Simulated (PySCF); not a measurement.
# C₂H₉NOSi: core binding energies at several levels of theory, part 2 of 4

PySCF 2.14.0. Atoms count from 0.

### 5 Core holes by ΔSCF: PBE0, X2C

What the job is given:

```
{"job": {"kind": "xps", "xc": "PBE0"}, "charge": 0, "multiplicity": 1}
C      1.876595     0.125722    -0.686097
N      1.236081    -0.518537     0.434108
Si    -0.136666     0.054576     1.297655
O     -1.631935    -0.400537     0.709777
C     -2.107947    -0.025959    -0.549096
H      2.976830     0.113177    -0.595955
H      1.573651     1.183811    -0.727892
H      1.618720    -0.323482    -1.664089
H      1.518285    -1.482764     0.572652
H     -0.047257     1.548122     1.250712
H     -0.117933    -0.515126     2.668880
H     -1.510817    -0.467750    -1.368993
H     -2.109436     1.072735    -0.687638
H     -3.145002    -0.378840    -0.662248
```

Level: delta-SCF UKS PBE0, pcX-2 on the ionised atom, pcseg-1 elsewhere, spin-free X2C.

Log:

```text
ground state, core basis on atom 0 (C), 150 functions
  cycle   1  E = -501.31308252  |g| = 6.26e-01
  cycle   2  E = -501.20228034  |g| = 9.82e-01
  cycle   3  E = -501.39014436  |g| = 7.72e-02
  cycle   4  E = -501.39089844  |g| = 4.68e-02
  cycle   5  E = -501.39136533  |g| = 7.77e-03
  cycle   6  E = -501.39138054  |g| = 2.42e-03
  cycle   7  E = -501.39138009  |g| = 3.13e-04
  E(ground) = -501.39117670 Eh
hole in C 1s of atom 0
  cycle   1  E = -490.14429197  |g| = 1.51e+00
  cycle   2  E = -489.77059342  |g| = 1.61e+00
  cycle   3  E = -490.66101223  |g| = 2.58e-01
  cycle   4  E = -490.68508479  |g| = 8.82e-02
  cycle   5  E = -490.68761388  |g| = 3.70e-02
  cycle   6  E = -490.68813211  |g| = 5.92e-03
  cycle   7  E = -490.68815081  |g| = 3.06e-03
  cycle   8  E = -490.68815687  |g| = 1.25e-03
  cycle   9  E = -490.68815832  |g| = 3.23e-04
  E(ion) = -490.68793521 Eh   <S^2> = 0.7634   hole on atom = 1.000   binding energy = 291.250 eV
ground state, core basis on atom 1 (N), 150 functions
  cycle   1  E = -501.40542351  |g| = 7.31e-02
  cycle   2  E = -501.40538273  |g| = 2.36e-02
  cycle   3  E = -501.40534913  |g| = 2.72e-02
  cycle   4  E = -501.40549537  |g| = 2.31e-03
  cycle   5  E = -501.40549584  |g| = 3.91e-04
  E(ground) = -501.40531547 Eh
hole in N 1s of atom 1
  cycle   1  E = -485.85755941  |g| = 1.88e+00
  cycle   2  E = -485.44670096  |g| = 1.93e+00
  cycle   3  E = -486.52418978  |g| = 3.15e-01
  cycle   4  E = -486.54564416  |g| = 1.87e-01
  cycle   5  E = -486.55856179  |g| = 3.60e-02
  cycle   6  E = -486.55903657  |g| = 4.71e-03
  cycle   7  E = -486.55904751  |g| = 2.12e-03
  cycle   8  E = -486.55905028  |g| = 6.44e-04
  cycle   9  E = -486.55905074  |g| = 1.90e-04
  E(ion) = -486.55887297 Eh   <S^2> = 0.7606   hole on atom = 1.000   binding energy = 403.992 eV
ground state, core basis on atom 2 (Si), 161 functions
  cycle   1  E = -501.46901668  |g| = 2.12e-01
  cycle   2  E = -501.46906879  |g| = 4.56e-02
  cycle   3  E = -501.46902365  |g| = 4.30e-02
  cycle   4  E = -501.46937917  |g| = 9.32e-03
  cycle   5  E = -501.46939655  |g| = 1.17e-03
  cycle   6  E = -501.46939776  |g| = 2.77e-04
  E(ground) = -501.46931874 Eh
hole in Si 1s of atom 2
  cycle   1  E = -432.60307936  |g| = 4.38e+00
  cycle   2  E = -433.00582606  |g| = 1.91e+00
  cycle   3  E = -433.48276583  |g| = 6.32e-01
  cycle   4  E = -433.63786606  |g| = 2.71e-01
  cycle   5  E = -433.66679082  |g| = 7.30e-02
  cycle   6  E = -433.66917160  |g| = 1.26e-02
  cycle   7  E = -433.66921172  |g| = 7.83e-03
  cycle   8  E = -433.66923650  |g| = 1.74e-03
  cycle   9  E = -433.66923754  |g| = 3.72e-04
  E(ion) = -433.66919637 Eh   <S^2> = 0.7517   hole on atom = 1.000   binding energy = 1844.935 eV
hole in Si 2p of atom 2
  cycle   1  E = -497.21768607  |g| = 1.23e+00
  cycle   2  E = -497.24483157  |g| = 9.51e-01
  cycle   3  E = -497.51092394  |g| = 2.42e-01
  cycle   4  E = -497.53491022  |g| = 8.67e-02
  cycle   5  E = -497.53775258  |g| = 2.46e-02
  cycle   6  E = -497.53803020  |g| = 4.87e-03
  cycle   7  E = -497.53803926  |g| = 1.68e-03
  cycle   8  E = -497.53804099  |g| = 8.27e-04
  cycle   9  E = -497.53804148  |g| = 2.06e-04
  E(ion) = -497.53798970 Eh   <S^2> = 0.7524   hole on atom = 1.002   binding energy = 106.977 eV
  2p3/2 = 106.759 eV   2p1/2 = 107.375 eV
ground state, core basis on atom 3 (O), 150 functions
  cycle   1  E = -501.42342524  |g| = 9.21e-02
  cycle   2  E = -501.42327079  |g| = 4.29e-02
  cycle   3  E = -501.42325642  |g| = 4.51e-02
  cycle   4  E = -501.42360952  |g| = 2.90e-03
  cycle   5  E = -501.42361196  |g| = 3.34e-04
  E(ground) = -501.42343931 Eh
hole in O 1s of atom 3
  cycle   1  E = -480.86382376  |g| = 2.24e+00
  cycle   2  E = -480.53280859  |g| = 2.12e+00
  cycle   3  E = -481.64210627  |g| = 3.69e-01
  cycle   4  E = -481.66334821  |g| = 2.40e-01
  cycle   5  E = -481.68903439  |g| = 3.86e-02
  cycle   6  E = -481.68960671  |g| = 4.93e-03
  cycle   7  E = -481.68961770  |g| = 2.11e-03
  cycle   8  E = -481.68961898  |g| = 4.72e-04
  E(ion) = -481.68945861 Eh   <S^2> = 0.7583   hole on atom = 1.000   binding energy = 536.989 eV
ground state, core basis on atom 4 (C), 150 functions
  cycle   1  E = -501.39201284  |g| = 8.41e-02
  cycle   2  E = -501.39094765  |g| = 9.86e-02
  cycle   3  E = -501.39262525  |g| = 2.00e-02
  cycle   4  E = -501.39269528  |g| = 4.84e-03
  cycle   5  E = -501.39270118  |g| = 5.74e-04
  cycle   6  E = -501.39270198  |g| = 1.83e-04
  E(ground) = -501.39244743 Eh
hole in C 1s of atom 4
  cycle   1  E = -490.13075588  |g| = 1.50e+00
  cycle   2  E = -488.53946170  |g| = 2.19e+00
  cycle   3  E = -490.44703295  |g| = 7.08e-01
  cycle   4  E = -490.62725782  |g| = 3.44e-01
  cycle   5  E = -490.67051971  |g| = 7.52e-02
  cycle   6  E = -490.67251796  |g| = 2.53e-02
  cycle   7  E = -490.67277397  |g| = 7.67e-03
  cycle   8  E = -490.67280554  |g| = 2.23e-03
  cycle   9  E = -490.67280980  |g| = 9.50e-04
  cycle  10  E = -490.67281097  |g| = 4.37e-04
  E(ion) = -490.67250061 Eh   <S^2> = 0.7644   hole on atom = 1.000   binding energy = 291.705 eV
```

It took 46 s on 1 thread of Arm Neoverse V1, shared host; peak memory 0.64 GiB.

Binding energies by hole, beside the orbital energy of the ground state; the difference holds orbital relaxation and, for a density functional, its self-interaction error:

```tsv
hole	stands for	environment	ΔSCF (eV; 2p as the shell's mean)	−ε (eV)	⟨S²⟩
C1s on C0	C0	methyl carbon bonded to N	291.25	279.1	0.763
N1s on N1	N1	nitrogen bonded to C, Si, H	403.99	391.2	0.761
Si1s on Si2	Si2	silicon bonded to N, O, 2 H	1844.94	1806.9	0.752
Si2p on Si2	Si2	silicon bonded to N, O, 2 H	106.96	99.7	0.752
O1s on O3	O3	oxygen bonded to C, Si	536.99	522.6	0.758
C1s on C4	C4	methyl carbon bonded to O	291.70	279.5	0.764
```

With the spin-orbit splitting: Si2 2p3/2 106.76, 2p1/2 107.38 eV. The table gives each 2p level as the mean over the whole 2p shell (two parts 2p3/2, one part 2p1/2), which differs a little from the single hole in the log.

### 6 Core-electron binding energies: PBE, X2C

Settings changed since step 5:

```diff
@@ -1,2 +1,2 @@
-{"job": {"kind": "xps", "xc": "PBE0"}, "charge": 0, "multiplicity": 1}
+{"job": {"kind": "xps", "xc": "PBE"}, "charge": 0, "multiplicity": 1}
 C      1.876595     0.125722    -0.686097
```

Level: delta-SCF UKS PBE, pcX-2 on the ionised atom, pcseg-1 elsewhere, spin-free X2C.

Log:

```text
ground state, core basis on atom 0 (C), 150 functions
  cycle   1  E = -501.22089435  |g| = 7.71e-01
  cycle   2  E = -500.73366301  |g| = 1.70e+00
  cycle   3  E = -501.33889666  |g| = 1.92e-01
  cycle   4  E = -501.34440632  |g| = 1.15e-01
  cycle   5  E = -501.34716208  |g| = 2.79e-02
  cycle   6  E = -501.34731991  |g| = 1.05e-02
  cycle   7  E = -501.34734436  |g| = 1.13e-03
  cycle   8  E = -501.34734423  |g| = 2.57e-04
  E(ground) = -501.34702935 Eh
hole in C 1s of atom 0
  cycle   1  E = -490.11288689  |g| = 1.52e+00
  cycle   2  E = -486.88905217  |g| = 2.73e+00
  cycle   3  E = -490.07741324  |g| = 1.12e+00
  cycle   4  E = -490.58423410  |g| = 4.38e-01
  cycle   5  E = -490.65081940  |g| = 1.38e-01
  cycle   6  E = -490.65795130  |g| = 4.47e-02
  cycle   7  E = -490.65888107  |g| = 1.38e-02
  cycle   8  E = -490.65895887  |g| = 4.52e-03
  cycle   9  E = -490.65896839  |g| = 1.37e-03
  cycle  10  E = -490.65896826  |g| = 4.51e-04
  E(ion) = -490.65863811 Eh   <S^2> = 0.7609   hole on atom = 1.000   binding energy = 290.846 eV
ground state, core basis on atom 1 (N), 150 functions
  cycle   1  E = -501.36070344  |g| = 9.10e-02
  cycle   2  E = -501.36047250  |g| = 3.93e-02
  cycle   3  E = -501.36007031  |g| = 5.93e-02
  cycle   4  E = -501.36078094  |g| = 5.28e-03
  cycle   5  E = -501.36078844  |g| = 1.17e-03
  cycle   6  E = -501.36078907  |g| = 2.43e-04
  E(ground) = -501.36050942 Eh
hole in N 1s of atom 1
  cycle   1  E = -485.82289914  |g| = 1.89e+00
  cycle   2  E = -483.76612689  |g| = 2.73e+00
  cycle   3  E = -486.26311323  |g| = 7.83e-01
  cycle   4  E = -486.34184050  |g| = 6.87e-01
  cycle   5  E = -486.51860280  |g| = 1.33e-01
  cycle   6  E = -486.52547462  |g| = 3.38e-02
  cycle   7  E = -486.52592209  |g| = 1.34e-02
  cycle   8  E = -486.52601375  |g| = 1.82e-03
  cycle   9  E = -486.52601407  |g| = 6.57e-04
  cycle  10  E = -486.52601552  |g| = 1.56e-04
  E(ion) = -486.52576462 Eh   <S^2> = 0.7586   hole on atom = 1.000   binding energy = 403.674 eV
ground state, core basis on atom 2 (Si), 161 functions
  cycle   1  E = -501.42459949  |g| = 2.71e-01
  cycle   2  E = -501.42441026  |g| = 6.79e-02
  cycle   3  E = -501.42392451  |g| = 7.58e-02
  cycle   4  E = -501.42500917  |g| = 2.37e-02
  cycle   5  E = -501.42512630  |g| = 3.69e-03
  cycle   6  E = -501.42512721  |g| = 1.19e-03
  cycle   7  E = -501.42512859  |g| = 1.83e-04
  E(ground) = -501.42499757 Eh
hole in Si 1s of atom 2
  cycle   1  E = -432.59334328  |g| = 4.42e+00
  cycle   2  E = -432.27905902  |g| = 2.47e+00
  cycle   3  E = -433.05202479  |g| = 1.07e+00
  cycle   4  E = -433.56085432  |g| = 5.00e-01
  cycle   5  E = -433.64945118  |g| = 2.07e-01
  cycle   6  E = -433.67005292  |g| = 3.12e-02
  cycle   7  E = -433.67031846  |g| = 1.67e-02
  cycle   8  E = -433.67043317  |g| = 6.86e-03
  cycle   9  E = -433.67045079  |g| = 2.35e-03
  cycle  10  E = -433.67045360  |g| = 3.91e-04
  E(ion) = -433.67038444 Eh   <S^2> = 0.7514   hole on atom = 1.000   binding energy = 1843.697 eV
hole in Si 2p of atom 2
  cycle   1  E = -497.18431973  |g| = 1.24e+00
  cycle   2  E = -496.84917457  |g| = 1.34e+00
  cycle   3  E = -497.41665762  |g| = 4.33e-01
  cycle   4  E = -497.49602111  |g| = 1.78e-01
  cycle   5  E = -497.50801523  |g| = 5.61e-02
  cycle   6  E = -497.50956710  |g| = 1.24e-02
  cycle   7  E = -497.50963994  |g| = 2.50e-03
  cycle   8  E = -497.50964161  |g| = 1.08e-03
  cycle   9  E = -497.50964223  |g| = 7.80e-04
  cycle  10  E = -497.50964249  |g| = 7.28e-05
  E(ion) = -497.50957305 Eh   <S^2> = 0.7517   hole on atom = 1.002   binding energy = 106.544 eV
  2p3/2 = 106.352 eV   2p1/2 = 106.977 eV
ground state, core basis on atom 3 (O), 150 functions
  cycle   1  E = -501.37796247  |g| = 1.16e-01
  cycle   2  E = -501.37719787  |g| = 7.43e-02
  cycle   3  E = -501.37680596  |g| = 8.97e-02
  cycle   4  E = -501.37825714  |g| = 8.40e-03
  cycle   5  E = -501.37827650  |g| = 1.01e-03
  cycle   6  E = -501.37827534  |g| = 4.89e-04
  E(ground) = -501.37798539 Eh
hole in O 1s of atom 3
  cycle   1  E = -480.82617635  |g| = 2.25e+00
  cycle   2  E = -478.61987636  |g| = 2.91e+00
  cycle   3  E = -481.19798023  |g| = 9.67e-01
  cycle   4  E = -481.50432275  |g| = 5.75e-01
  cycle   5  E = -481.63401247  |g| = 2.11e-01
  cycle   6  E = -481.65228530  |g| = 6.49e-02
  cycle   7  E = -481.65401980  |g| = 9.32e-03
  cycle   8  E = -481.65405267  |g| = 1.90e-03
  cycle   9  E = -481.65405546  |g| = 6.88e-04
  cycle  10  E = -481.65405460  |g| = 1.86e-04
  E(ion) = -481.65379830 Eh   <S^2> = 0.7567   hole on atom = 1.000   binding energy = 536.722 eV
ground state, core basis on atom 4 (C), 150 functions
  cycle   1  E = -501.34763855  |g| = 9.63e-02
  cycle   2  E = -501.34486990  |g| = 1.39e-01
  cycle   3  E = -501.34811236  |g| = 3.85e-02
  cycle   4  E = -501.34835621  |g| = 1.33e-02
  cycle   5  E = -501.34839713  |g| = 1.71e-03
  cycle   6  E = -501.34839790  |g| = 6.21e-04
  cycle   7  E = -501.34839815  |g| = 5.56e-05
  E(ground) = -501.34802921 Eh
hole in C 1s of atom 4
  cycle   1  E = -490.10022510  |g| = 1.51e+00
  cycle   2  E = -487.10872545  |g| = 2.63e+00
  cycle   3  E = -490.01115460  |g| = 1.19e+00
  cycle   4  E = -490.56066662  |g| = 4.67e-01
  cycle   5  E = -490.63196353  |g| = 1.82e-01
  cycle   6  E = -490.64040211  |g| = 9.70e-02
  cycle   7  E = -490.64442635  |g| = 1.57e-02
  cycle   8  E = -490.64454656  |g| = 3.47e-03
  cycle   9  E = -490.64455362  |g| = 1.06e-03
  cycle  10  E = -490.64455341  |g| = 4.11e-04
  E(ion) = -490.64411299 Eh   <S^2> = 0.7617   hole on atom = 1.000   binding energy = 291.268 eV
```

Run time: 26 s. Hardware: 1 thread of Arm Neoverse V1, shared host; peak memory 0.6 GiB.

Binding energies by hole, beside the orbital energy of the ground state; the difference holds orbital relaxation and, for a density functional, its self-interaction error:

```tsv
hole	stands for	environment	ΔSCF (eV; 2p as the shell's mean)	−ε (eV)	⟨S²⟩
C1s on C0	C0	methyl carbon bonded to N	290.85	269.8	0.761
N1s on N1	N1	nitrogen bonded to C, Si, H	403.67	380.4	0.759
Si1s on Si2	Si2	silicon bonded to N, O, 2 H	1843.70	1783.7	0.751
Si2p on Si2	Si2	silicon bonded to N, O, 2 H	106.56	94.2	0.752
O1s on O3	O3	oxygen bonded to C, Si	536.72	510.2	0.757
C1s on C4	C4	methyl carbon bonded to O	291.27	270.2	0.762
```

With the spin-orbit splitting: Si2 2p3/2 106.35, 2p1/2 106.98 eV. The table gives each 2p level as the mean over the whole 2p shell (two parts 2p3/2, one part 2p1/2), which differs a little from the single hole in the log.

(Continued in part 3 of 4.)
